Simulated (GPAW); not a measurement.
RhN:

```
Rh N
1.0
     0.00000    2.43105    2.43105
     2.43105    0.00000    2.43105
     2.43105    2.43105    0.00000
Rh N
1 1
Direct
  0.00000 0.00000 0.00000
  0.25000 0.25000 0.25000
```

The cell comes from a database or a generator and needn't be the stable form of this composition.

Base run:

* Program: GPAW 26.7.0
* Functional: LDA
* Potentials or basis: the program's PAW data sets (release 1.2.1) made for this functional
* Cutoff: 800 eV
* Basis: pw
* k mesh: 7 × 7 × 7
* Occupations: gaussian, width 0.05 eV
* Spin: collinear spin, ferromagnetic start
* Starting moments: [0.6, 0.0] μB
* Hubbard terms: Rh d U = 8 eV

Its results: band gap on the k mesh none (metal or under the smearing width); pressure -3.0 GPa; net moment 2.00 μB per cell.

Task: The run is repeated on the same cell with these changes: spin from collinear spin, ferromagnetic start to collinear spin, zero start; moments at the start from [0.6, 0.0] to [0.0, 0.0]. What comes out?

Result: Band gap on the k mesh none (metal or under the smearing width); pressure -34.6 GPa; net moment 0.00 μB per cell.

Caveats: the pressure on the cell as given is tens of GPa (some runs).

Run times: of two timed runs behind this (LDA+U single point; inputs of 2 atoms), the shorter took 17 s of wall time and the longer 27 s, on one thread of AMD EPYC 9R14 (Zen 4). The hosts were shared with other jobs.
